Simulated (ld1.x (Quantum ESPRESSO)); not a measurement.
# Zinc: generating and testing a PAW potential

Do these settings give a usable potential? It is generated, then checked for transferability, scattering, ghosts and hardness.

The numbers are computed with ld1.x (Quantum ESPRESSO) 7.5 (PBEsol, scalar-relativistic, spin-unpolarised reference atom).

## Step 1: Starting point

Typed settings, in words:

| Item | Value |
| --- | --- |
| element | zinc (Zn, Z = 30) |
| type | PAW |
| frozen core | [Ne] 3s2 |
| valence charge | 18 |
| reference configuration | 3p6 3d10 4s2 4p0 |
| partial waves | 4s (bound): rcut 2.00, rcutus 2.20 bohr; 4s channel at 4.5 Ry: rcut 2.00, rcutus 2.20 bohr; 3p (bound): rcut 1.00, rcutus 1.15 bohr; 4p (bound, empty): rcut 1.00, rcutus 1.15 bohr; 3d (bound): rcut 0.70, rcutus 0.80 bohr; 3d channel at 0.15 Ry: rcut 0.70, rcutus 0.80 bohr |
| local potential | all-electron potential smoothed inside 0.75 bohr (lloc = -1) |
| core correction | Bessel-smoothed model core, default radius (core density twice the valence density) |
| augmentation charge | PSQ, inside the norm-conserving radii |

An earlier all-electron run gives the scale for the radii.

All-electron outer shells of the reference configuration (PBEsol, scalar-relativistic, ld1.x):

```csv
shell,level (eV),outermost node (bohr),outermost maximum (bohr)
2p,-1003.46,–,0.15
3s,-128.92,0.28,0.59
3p,-83.26,0.25,0.59
3d,-10.17,–,0.56
4s,-6.00,0.85,2.09
4p,-1.07,0.92,3.04
```

## Step 2: Generating the potential

File Zn.in:

```
 &input
   title='Zn', zed=30., rel=1, dft='PBESOL', iswitch=3,
   config='[Ar] 3d10 4s2 4p0',
   nld=3, rlderiv=2.40, eminld=-8.0, emaxld=5.0, deld=0.04
 /
 &inputp
   pseudotype=3, lpaw=.true., tm=.true., lloc=-1, rcloc=0.75,
   nlcc=.true., new_core_ps=.true.,
   which_augfun='PSQ', rmatch_augfun_nc=.true.,
   file_pseudopw='Zn.UPF', file_wfcaegen='ae.wfc', file_wfcncgen='nc.wfc', file_beta='beta', file_chi='chi', file_wfcusgen='us.wfc'
 /
6
4S  1  0   2.00   0.00  2.00  2.20  0.0
4S  1  0   0.00   4.50  2.00  2.20  0.0
3P  2  1   6.00   0.00  1.00  1.15  0.0
4P  3  1   0.00   0.00  1.00  1.15  0.0
3D  3  2  10.00   0.00  0.70  0.80  0.0
3D  3  2   0.00   0.15  0.70  0.80  0.0
 &test
   configts(1)='3p6 3d10 4s2 4p0'
 /
```

Run with:

```console
$ ld1.x < Zn.in > Zn.out
```

The output, Zn.out (without the banner and most projector matrices):

```text
     Program LD1 v.7.5
     --------------------------- All-electron run ----------------------------

     Zn
     scalar relativistic calculation

     atomic number is 30.00
     dft =PBESOL   lsd =0 sic =0 latt =0  beta=0.20 tr2=1.0E-14
     Exchange-correlation= PBESOL
                           (   1   4  10   8   0   0   0)
     mesh =1201 r(mesh) =  99.36527 a.u. xmin = -7.00 dx = 0.01250
     1 Ry =  13.60569312 eV, c = 137.03599908

     n l     nl                  e(Ry)          e(Ha)          e(eV)
     1 0     1S 1( 2.00)      -699.5044      -349.7522     -9517.2419
     2 0     2S 1( 2.00)       -85.0583       -42.5292     -1157.2776
     2 1     2P 1( 6.00)       -73.7533       -36.8766     -1003.4647
     3 0     3S 1( 2.00)        -9.4756        -4.7378      -128.9227
     3 1     3P 1( 6.00)        -6.1192        -3.0596       -83.2557
     3 2     3D 1(10.00)        -0.7474        -0.3737       -10.1684
     4 0     4S 1( 2.00)        -0.4408        -0.2204        -5.9977
     4 1     4P 1( 0.00)        -0.0790        -0.0395        -1.0753

     final scf error:  5.9E-15 reached in  28 iterations

     Etot =   -3589.203378 Ry,   -1794.601689 Ha,  -48833.599715 eV

     Ekin =    3645.971382 Ry,    1822.985691 Ha,   49605.967760 eV
     Encl =   -8652.161112 Ry,   -4326.080556 Ha, -117718.648944 eV
     Eh   =    1557.122957 Ry,     778.561478 Ha,   21185.737103 eV
     Exc  =    -140.136604 Ry,     -70.068302 Ha,   -1906.655635 eV

     normalization and overlap integrals

     s(1S/1S) =  1.000000  <r> =   0.0503  <r2> =    0.0034  r(max) =   0.0329
     s(2S/2S) =  1.000000  <r> =   0.2264  <r2> =    0.0604  r(max) =   0.1894
     s(2P/2P) =  1.000000  <r> =   0.1984  <r2> =    0.0483  r(max) =   0.1513
     s(3S/3S) =  1.000000  <r> =   0.6815  <r2> =    0.5371  r(max) =   0.5908
     s(3P/3P) =  1.000000  <r> =   0.7137  <r2> =    0.6024  r(max) =   0.5908
     s(3D/3D) =  1.000000  <r> =   0.9119  <r2> =    1.1332  r(max) =   0.5620
     s(4S/4S) =  1.000000  <r> =   2.6422  <r2> =    8.2026  r(max) =   2.0882
     s(4P/4P) =  1.000000  <r> =   4.2950  <r2> =   22.8714  r(max) =   3.0383

     ------------------------ End of All-electron run ------------------------

     --------------------- Generating PAW atomic setup --------------------

      Generating local potential from pseudized AE potential:
      Matching radius rcloc =   0.7500

      Local pseudo, rcloc= 0.759 Estimated cut-off energy=    43.10 Ry

      Computing core charge for nlcc:

       r > 0.31 : true rho core
      Core charge pseudized with two Bessel functions
      Integrated core pseudo-charge :   9.54
      Wfc-us  4S rcutus= 2.223  Estimated cut-off energy=     9.14 Ry
      Wfc-us  4S rcutus= 2.223  Estimated cut-off energy=    21.44 Ry
      Wfc-us  3P rcutus= 1.160  Estimated cut-off energy=    62.38 Ry
      Wfc-us  4P rcutus= 1.160  Estimated cut-off energy=   115.82 Ry
      Wfc-us  3D rcutus= 0.798  Estimated cut-off energy=   178.09 Ry
      Wfc-us  3D rcutus= 0.798  Estimated cut-off energy=   181.23 Ry

     Required augmentation: PSQ   radius:    2.200000

     Q pseudized with Bessel functions
     Expected ecutrho=     778.7850 due to l1=  2   l2=  2

     Estimated PAW energy = -449.187286 Ryd

     The PAW screened D coefficients
     1.80210     1.51904     0.00000     0.00000     0.00000     0.00000
     1.51904     1.70694     0.00000     0.00000     0.00000     0.00000
     0.00000     0.00000    -0.51790     0.87386     0.00000     0.00000
     0.00000     0.00000     0.87386     0.19889     0.00000     0.00000
     0.00000     0.00000     0.00000     0.00000    -2.43664    -1.69858
     0.00000     0.00000     0.00000     0.00000    -1.69858    -1.18172

     The PAW descreened D coefficients (US)
     0.38259    -0.86644     0.00000     0.00000     0.00000     0.00000
    -0.86644     1.06619     0.00000     0.00000     0.00000     0.00000
     0.00000     0.00000     6.06481     0.20477     0.00000     0.00000
     0.00000     0.00000     0.20477    -0.65035     0.00000     0.00000
     0.00000     0.00000     0.00000     0.00000     3.25204     2.41938
     0.00000     0.00000     0.00000     0.00000     2.41938     1.79647

     ------------------- End of pseudopotential generation -------------------

     [... the all-electron block is printed once more ...]


     Computing logarithmic derivative in   2.41107
     Computing logarithmic derivative in   2.41107
     Computing the partial wave expansion
     R is outside the sphere for l=    0 j= 0.00
     R is outside the sphere for l=    0 j= 0.00
     R is outside the sphere for l=    1 j= 0.00
     R is outside the sphere for l=    1 j= 0.00
     R is outside the sphere for l=    2 j= 0.00
     R is outside the sphere for l=    2 j= 0.00

     ---------------------- Testing the pseudopotential ----------------------

     Zn
     scalar relativistic calculation

     atomic number is 30.00   valence charge is 18.00
     dft = SLA  PW   PSX  PSC   lsd =0 sic =0 latt =0  beta=0.20 tr2=1.0E-14
     mesh =1201 r(mesh) =  99.36527 xmin = -7.00 dx = 0.01250

     n l     nl             e AE (Ry)        e PS (Ry)    De AE-PS (Ry)
     2 1     3P   1( 6.00)       -6.11918       -6.11919        0.00001
     3 2     3D   1(10.00)       -0.74737       -0.74738        0.00002
     1 0     4S   1( 2.00)       -0.44082       -0.44082        0.00000
     3 1     4P   1( 0.00)       -0.07904       -0.07903       -0.00000

     eps = 3.7E-16  iter =  6

     Etot =   -3589.203378 Ry,   -1794.601689 Ha,  -48833.599715 eV
     Etotps =  -449.187319 Ry,    -224.593659 Ha,   -6111.504815 eV

     Ekin =     427.002453 Ry,     213.501226 Ha,    5809.664333 eV
     Encl =   -1052.228771 Ry,    -526.114386 Ha,  -14316.301755 eV
     Ehrt =     316.175579 Ry,     158.087790 Ha,    4301.787906 eV
     Ecxc =    -140.136580 Ry,     -70.068290 Ha,   -1906.655299 eV
     (Ecc =     -50.087038 Ry,     -25.043519 Ha,    -681.468867 eV)

     ---------------------- End of pseudopotential test ----------------------
```

It took 2 s on 1 thread of Neoverse-V1, shared host. This counts the later configuration tests of the new file too.

Partial waves on a coarse radial grid (AE all-electron, PS pseudo):

```
r (bohr)    4s AE   4s PS
   0.110   0.1288  0.0556
   0.220   0.0992  0.1109
   0.330  -0.1198  0.1653
   0.440  -0.2572  0.2185
   0.550  -0.2721  0.2701
   0.660  -0.2018  0.3197
   0.770  -0.0885  0.3671
   0.880   0.0385  0.4118
   0.990   0.1622  0.4536
   1.100   0.2741  0.4921
   1.210   0.3706  0.5272
   1.320   0.4508  0.5586
   1.430   0.5156  0.5861
   1.540   0.5661  0.6095
   1.650   0.6041  0.6287
   1.760   0.6311  0.6436
   1.870   0.6488  0.6541
   1.980   0.6585  0.6602
   2.090   0.6615  0.6618
   2.200   0.6588  0.6588
   2.310   0.6516  0.6516
   2.420   0.6405  0.6405
   2.530   0.6263  0.6263
   2.640   0.6096  0.6096
   2.750   0.5911  0.5911
   2.860   0.5711  0.5711
```

(Continued in part 2 of 2.)
